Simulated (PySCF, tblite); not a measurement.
**C4H8ClGeN: geometry, infrared bands and NMR shifts**

What infrared bands and NMR shifts should C4H8ClGeN (`N#CC[C@H]([GeH3])CCl`) show?

Programs: tblite 0.8.0 and PySCF 2.14.0, with density-fitted response routines of our own. Each step states its level of theory. These are calculated values for one molecule in the gas phase, unless marked as measured. Atoms count from 0, in the outputs and in this text.

**1. The starting structure**

15 atoms, charge 0, multiplicity 1; geometry from: force field or distance geometry start.

Bonds of the start (Å): N0–C1 1.16, C1–C2 1.46, C2–C3 1.51, C3–Ge4 1.95, C3–C5 1.48, C5–Cl6 1.75, C2–H7 1.11, C2–H8 1.11, C3–H9 1.12, Ge4–H10 1.54, Ge4–H11 1.55, Ge4–H12 1.57, C5–H13 1.13, C5–H14 1.12.

**2. Optimising the geometry with GFN2-xTB**

The job: settings as JSON, then the geometry in Å.

```
{"job": {"kind": "relax", "xc": "GFN2-xTB", "basis": "xTB"}, "charge": 0, "multiplicity": 1}
N     -1.785300    -1.162900     2.057400
C     -1.436500    -1.055100     0.953200
C     -0.979700    -0.920900    -0.423900
C      0.086200     0.125300    -0.609800
Ge     1.660300    -0.334800     0.453600
C     -0.358000     1.533800    -0.475500
Cl    -1.055800     1.942500     1.081900
H     -1.875800    -0.720400    -1.049800
H     -0.541900    -1.886000    -0.765900
H      0.416700    -0.006000    -1.669400
H      1.926200     0.676200     1.586100
H      2.931600    -0.407700    -0.430800
H      1.511600    -1.720100     1.170200
H      0.570300     2.168500    -0.596600
H     -1.074500     1.775500    -1.302500
```

Command:

```console
> OMP_NUM_THREADS=1 python probes_run.py task.json out
```

One launch serves the whole session: the jobs run in the order shown.

Log:

```text
step      E/eV     max force
  0    -597.99722    2.493
  1    -598.02102    7.305
  2    -598.18618    1.123
  3    -598.22035    0.502
  4    -598.23657    0.317
  5    -598.24961    0.363
  6    -598.25657    0.277
  7    -598.26544    0.227
  8    -598.27138    0.239
  9    -598.27637    0.189
 10    -598.27982    0.156
 11    -598.28296    0.146
 12    -598.28633    0.197
 13    -598.29001    0.164
 14    -598.29345    0.182
 15    -598.29646    0.185
 16    -598.29906    0.142
 17    -598.30144    0.154
 18    -598.30387    0.147
 19    -598.30652    0.162
 20    -598.30920    0.147
 21    -598.31148    0.134
 22    -598.31323    0.119
 23    -598.31469    0.123
 24    -598.31626    0.119
 25    -598.31792    0.148
 26    -598.31912    0.105
 27    -598.31972    0.050
 28    -598.32010    0.053
 29    -598.32057    0.062
 30    -598.32110    0.076
 31    -598.32151    0.052
 32    -598.32176    0.038
 33    -598.32197    0.038
 34    -598.32218    0.041
 35    -598.32237    0.035
 36    -598.32251    0.037
 37    -598.32265    0.029
 38    -598.32279    0.035
 39    -598.32293    0.034
 40    -598.32302    0.018
 41    -598.32308    0.020
 42    -598.32314    0.021
 43    -598.32321    0.025
 44    -598.32328    0.019
 45    -598.32333    0.019
 46    -598.32336    0.017
 47    -598.32341    0.022
 48    -598.32347    0.026
 49    -598.32352    0.019
 50    -598.32356    0.015
 51    -598.32360    0.015
 52    -598.32364    0.017
 53    -598.32367    0.019
 54    -598.32371    0.012
 55    -598.32374    0.014
 56    -598.32377    0.015
 57    -598.32381    0.018
 58    -598.32384    0.014
 59    -598.32386    0.010
 60    -598.32388    0.010
 61    -598.32389    0.011
 62    -598.32392    0.018
 63    -598.32395    0.020
 64    -598.32399    0.014
 65    -598.32402    0.013
 66    -598.32405    0.014
 67    -598.32408    0.016
 68    -598.32413    0.023
 69    -598.32420    0.027
 70    -598.32428    0.024
 71    -598.32440    0.031
 72    -598.32463    0.045
 73    -598.32514    0.078
 74    -598.32591    0.182
 75    -598.32745    0.149
 76    -598.33009    0.304
 77    -598.33133    0.174
 78    -598.33445    0.141
 79    -598.33587    0.090
 80    -598.33837    0.100
 81    -598.34009    0.083
 82    -598.34109    0.193
 83    -598.34260    0.251
 84    -598.34382    0.080
 85    -598.34624    0.208
 86    -598.34839    0.346
 87    -598.35176    0.350
 88    -598.35500    0.277
 89    -598.35622    0.137
 90    -598.35771    0.102
 91    -598.35846    0.099
 92    -598.35985    0.124
 93    -598.36026    0.102
 94    -598.36089    0.075
 95    -598.36171    0.081
 96    -598.36238    0.086
 97    -598.36285    0.062
 98    -598.36316    0.037
 99    -598.36342    0.034
100    -598.36365    0.046
101    -598.36383    0.036
102    -598.36402    0.029
103    -598.36430    0.034
104    -598.36469    0.051
105    -598.36519    0.065
106    -598.36572    0.069
107    -598.36627    0.080
108    -598.36701    0.077
109    -598.36843    0.103
110    -598.36808    0.235
111    -598.37310    0.186
112    -598.37635    0.211
113    -598.37399    0.856
114    -598.38487    0.242
115    -598.38875    0.163
116    -598.39410    0.587
117    -598.39922    0.227
118    -598.40377    0.287
119    -598.40787    0.249
120    -598.41057    0.290
121    -598.41418    0.119
122    -598.41557    0.571
123    -598.41762    0.172
124    -598.41863    0.131
125    -598.41915    0.137
126    -598.42109    0.141
127    -598.42225    0.113
128    -598.42311    0.063
129    -598.42359    0.061
130    -598.42383    0.046
131    -598.42412    0.055
132    -598.42448    0.036
133    -598.42467    0.038
134    -598.42484    0.033
135    -598.42500    0.032
136    -598.42511    0.027
137    -598.42518    0.019
138    -598.42523    0.017
139    -598.42529    0.023
140    -598.42536    0.027
141    -598.42544    0.021
142    -598.42550    0.023
143    -598.42553    0.012
144    -598.42554    0.011
145    -598.42556    0.010
146    -598.42557    0.016
147    -598.42559    0.019
148    -598.42560    0.020
149    -598.42561    0.016
150    -598.42562    0.011
151    -598.42562    0.006
```

Relaxation path: (not every step is listed)

| step | energy from step 0 (eV) | largest force (eV/Å) |
| --- | --- | --- |
| 0 | 0.0000 | 2.4926 |
| 1 | -0.0238 | 7.3052 |
| 2 | -0.1890 | 1.1226 |
| 3 | -0.2231 | 0.5024 |
| 4 | -0.2394 | 0.3170 |
| 5 | -0.2524 | 0.3626 |
| 6 | -0.2594 | 0.2775 |
| 7 | -0.2682 | 0.2269 |
| 8 | -0.2742 | 0.2393 |
| 21 | -0.3143 | 0.1340 |
| 34 | -0.3250 | 0.0412 |
| 47 | -0.3262 | 0.0220 |
| 60 | -0.3267 | 0.0099 |
| 73 | -0.3279 | 0.0782 |
| 86 | -0.3512 | 0.3458 |
| 99 | -0.3662 | 0.0341 |
| 112 | -0.3791 | 0.2106 |
| 125 | -0.4219 | 0.1371 |
| 138 | -0.4280 | 0.0170 |
| 146 | -0.4284 | 0.0164 |
| 147 | -0.4284 | 0.0187 |
| 148 | -0.4284 | 0.0196 |
| 149 | -0.4284 | 0.0156 |
| 150 | -0.4284 | 0.0111 |
| 151 | -0.4284 | 0.0061 |

Distances of close pairs at the start and the end, largest changes first:

| bond | before (Å) | after (Å) | change (Å) |
| --- | --- | --- | --- |
| Ge4–H12 | 1.567 | 1.503 | -0.063 |
| Ge4–H11 | 1.550 | 1.491 | -0.059 |
| Ge4–H10 | 1.541 | 1.485 | -0.056 |
| C3–Ge4 | 1.955 | 2.002 | +0.048 |
| C5–H13 | 1.131 | 1.090 | -0.041 |
| C3–C5 | 1.483 | 1.518 | +0.035 |
| C2–C3 | 1.505 | 1.534 | +0.029 |
| C5–H14 | 1.121 | 1.091 | -0.029 |

The final coordinates are the input of the step that follows.

**3. Harmonic vibrations with GFN2-xTB**

The job: settings as JSON, then the geometry in Å.

```
{"job": {"kind": "ir", "xc": "GFN2-xTB", "basis": "xTB"}, "charge": 0, "multiplicity": 1}
N     -1.965253    -0.644275     2.040960
C     -1.559578    -0.761271     0.978890
C     -1.064059    -0.937548    -0.362679
C      0.123448    -0.020514    -0.683782
Ge     1.658998    -0.359189     0.556122
C     -0.253420     1.449028    -0.639117
Cl    -0.123156     2.041739     1.031868
H     -1.890721    -0.758522    -1.060226
H     -0.750860    -1.982819    -0.463042
H      0.431641    -0.250852    -1.710180
H      1.244892    -0.534419     1.971343
H      2.672059     0.726669     0.420558
H      2.304282    -1.640711     0.106984
H      0.441180     2.043879    -1.231922
H     -1.273867     1.636793    -0.977689
```

Log:

```text
mode    cm-1     km/mol
  1      52.8      3.02
  2      73.9      1.83
  3     124.2      6.68
  4     143.9      6.97
  5     200.2      0.70
  6     234.7      5.66
  7     280.1      2.45
  8     382.1      3.63
  9     409.5      0.31
 10     491.5     35.99
 11     525.3     50.09
 12     551.4     74.26
 13     651.7     48.71
 14     738.6     19.94
 15     764.5    295.78
 16     849.3    131.63
 17     869.5     41.76
 18     874.3     33.61
 19     890.4     24.37
 20     945.6      3.52
 21    1030.2      1.72
 22    1082.8      1.38
 23    1121.5     10.95
 24    1150.0      3.59
 25    1211.9      3.01
 26    1230.8      8.43
 27    1269.1      7.54
 28    1324.4      2.83
 29    1426.9     10.33
 30    1447.5      2.25
 31    1980.5    231.37
 32    2076.2    398.45
 33    2136.9    306.55
 34    2409.7    133.24
 35    2905.9     38.30
 36    2922.8     22.68
 37    2938.8     14.10
 38    2960.3     15.53
 39    2978.7      7.87
```

Which atoms move in the most intense modes:

| cm⁻¹ | km/mol | atoms |
| --- | --- | --- |
| 525 | 50.1 | C3 21 %, H11 19 %, H12 18 % |
| 551 | 74.3 | C1 17 %, H12 17 %, C3 15 %, H11 15 % |
| 764 | 295.8 | H11 36 %, H10 35 %, H12 25 % |
| 849 | 131.6 | H11 47 %, H10 28 %, H12 23 % |
| 1980 | 231.4 | H12 79 %, H11 14 % |
| 2076 | 398.4 | H11 69 %, H12 19 %, H10 11 % |
| 2137 | 306.6 | H10 81 %, H11 16 % |
| 2410 | 133.2 | C1 60 %, N0 39 % |

**4. Shielding tensors: PBE0/pcSseg-1**

Settings changed since step 3:

```diff
@@ -1,2 +1,2 @@
-{"job": {"kind": "ir", "xc": "GFN2-xTB", "basis": "xTB"}, "charge": 0, "multiplicity": 1}
+{"job": {"kind": "nmr", "xc": "PBE0", "basis": "pcSseg-1"}, "charge": 0, "multiplicity": 1}
 N     -1.965253    -0.644275     2.040960
```

Level: GIAO PBE0/pcSseg-1 NMR shielding, non-relativistic, gas phase.

Log:

```text
coarse grid: 59352 points
cycle   1  E = -2748.1393890749  dE =  1.125e-01  |g| = 9.302e-01  |ddm| = 3.635e+00
cycle   2  E = -2747.9910607069  dE =  1.483e-01  |g| = 1.209e+00  |ddm| = 1.381e+00
cycle   3  E = -2748.1892818376  dE = -1.982e-01  |g| = 4.180e-01  |ddm| = 1.051e+00
cycle   4  E = -2748.2248717726  dE = -3.559e-02  |g| = 7.535e-02  |ddm| = 2.868e-01
cycle   5  E = -2748.2256882579  dE = -8.165e-04  |g| = 1.115e-02  |ddm| = 6.034e-02
cycle   6  E = -2748.2257152106  dE = -2.695e-05  |g| = 3.511e-03  |ddm| = 1.368e-02
cycle   7  E = -2748.2257178680  dE = -2.657e-06  |g| = 9.688e-04  |ddm| = 4.021e-03
final grid: 123584 points
cycle   8  E = -2748.2257244226  dE =  1.004e-07  |g| = 1.286e-03  |ddm| = 2.698e-03
cycle   9  E = -2748.2257238436  dE =  5.790e-07  |g| = 2.080e-03  |ddm| = 2.566e-03
cycle  10  E = -2748.2257247688  dE = -9.252e-07  |g| = 4.122e-04  |ddm| = 1.568e-03
cycle  11  E = -2748.2257248059  dE = -3.712e-08  |g| = 4.356e-05  |ddm| = 3.028e-04
cycle  12  E = -2748.2257248064  dE = -4.393e-10  |g| = 1.016e-05  |ddm| = 5.017e-05
converged SCF energy = -2748.2257248064

GIAO shielding tensors (ppm)
atom      isotropic    diamagn.    paramagn.     s11        s22        s33       span
  0 N      -44.631     339.062    -383.693   -216.848   -206.869    289.824    506.671
  1 C       64.469     260.407    -195.938    -52.965    -44.125    290.498    343.463
  2 C      164.938     247.960     -83.022    156.130    159.268    179.417     23.286
  3 C      154.647     249.145     -94.498    131.573    162.060    170.310     38.737
  4 Ge    1573.245    2755.282   -1182.037   1499.014   1551.691   1669.029    170.015
  5 C      131.937     246.381    -114.444    104.383    139.704    151.724     47.341
  6 Cl     815.592    1148.272    -332.679    600.249    838.455   1008.072    407.823
  7 H       29.194      28.135       1.059     24.058     27.110     36.415     12.356
  8 H       29.162      28.591       0.571     24.841     27.024     35.621     10.780
  9 H       29.883      31.875      -1.992     26.228     26.652     36.769     10.541
 10 H       27.234      29.464      -2.230     20.385     23.868     37.449     17.064
 11 H       27.900      29.406      -1.505     20.452     23.801     39.448     18.996
 12 H       28.297      29.352      -1.055     21.527     22.645     40.717     19.189
 13 H       27.686      29.577      -1.891     22.016     26.431     34.612     12.596
 14 H       28.015      29.472      -1.457     22.909     26.663     34.474     11.565
```

Run time: 58 s. Hardware: 1 thread of Arm Neoverse N1, shared host; peak memory 0.78 GiB.

Shifts follow as δ = σ(reference) − σ, with reference shieldings (ppm) from runs at the same level and on the same kind of geometry: 1H TMS 31.72, 13C TMS 186.9, 15N NH3 267.7, 73Ge GeMe4 1331, 35Cl HCl 950. The references are single molecules in the gas phase, so shifts against H2O, NH3, PH3, H3PO4 or CFCl3 are not on the usual liquid scales and can be off by tens of ppm. Atoms listed in one row are averaged.

| atoms | environment | σ (ppm) | δ (ppm) |
| --- | --- | --- | --- |
| C1 | nitrile carbon | 64.5 | 122.5 |
| C5 | sp3 CH2 bonded to Cl | 131.9 | 55.0 |
| C3 | sp3 CH bonded to Ge | 154.6 | 32.3 |
| C2 | sp3 CH2 α to a nitrile | 164.9 | 22.0 |
| H13 | hydrogen on an sp3 CH2 bonded to Cl | 27.69 | 4.03 |
| H10, H11, H12 | hydrogen on a germanium bonded to C | 27.81 | 3.91 |
| H14 | hydrogen on an sp3 CH2 bonded to Cl | 28.02 | 3.70 |
| H8 | hydrogen on an sp3 CH2 α to a nitrile | 29.16 | 2.55 |
| H7 | hydrogen on an sp3 CH2 α to a nitrile | 29.19 | 2.52 |
| H9 | hydrogen on an sp3 CH bonded to Ge | 29.88 | 1.83 |
| N0 | nitrile nitrogen | -44.6 | 312.4 |
| Ge4 | germanium bonded to C, 3 H | 1573 | -242 |
| Cl6 | chlorine bonded to C | 816 | 134 |

Charges from the same density, by scheme (e):

| atoms | Mulliken | IAO | Hirshfeld | ESP fit |
| --- | --- | --- | --- | --- |
| N0 | -0.23 | -0.24 | -0.22 | -0.49 |
| C1 | 0.03 | 0.13 | 0.07 | 0.48 |
| C2 | -0.13 | -0.29 | -0.05 | -0.56 |
| C3 | -0.58 | -0.33 | -0.10 | 0.25 |
| Ge4 | 0.24 | 0.45 | 0.28 | 0.11 |
| C5 | -0.10 | -0.24 | -0.04 | -0.52 |
| Cl6 | -0.13 | -0.08 | -0.02 | -0.07 |

Mayer bond orders: N0–C1 3.04, C1–C2 1.00, C2–C3 1.01, C3–Ge4 0.84, C3–C5 0.98, C5–Cl6 0.98.

**5. What came out**

| quantity | value |
| --- | --- |
| strongest single infrared mode (GFN2-xTB) | 2076 cm⁻¹, 398 km/mol |
| zero-point energy (GFN2-xTB) | 65.3 kcal/mol |
| 13C shifts against TMS (PBE0/pcSseg-1) | 122.5, 55.0, 32.3, 22.0 ppm |
| 1H shifts against TMS (PBE0/pcSseg-1, means over atoms taken as alike) | 4.03, 3.91, 3.70, 2.55, 2.52, 1.83 ppm |
| 15N shifts against NH3 (PBE0/pcSseg-1) | 312.4 ppm |
| 73Ge shifts against GeMe4 (PBE0/pcSseg-1) | -242 ppm |
| 35Cl shifts against HCl (PBE0/pcSseg-1) | 134 ppm |

Relaxing lowered the energy by 0.428 eV in 151 steps; the close pair that moved most is Ge4–H12, from 1.567 to 1.503 Å. No mode is imaginary among the 39: a minimum at this level. The strongest single mode, at 2076 cm⁻¹, moves mainly H11. Unscaled tight-binding wavenumbers are off by several per cent, some by more. Its intensities can rank the bands wrongly. The most deshielded carbon is C1 (nitrile carbon), at 122.5 ppm: this is the usual window of a C≡N carbon, which has no attached hydrogen. At PBE0/pcSseg-1: The widest tensor belongs to N0: span 507 ppm, with a paramagnetic part of -384 ppm. Spin-orbit coupling is left out, which matters for shieldings and couplings at and beside the heavy atoms.
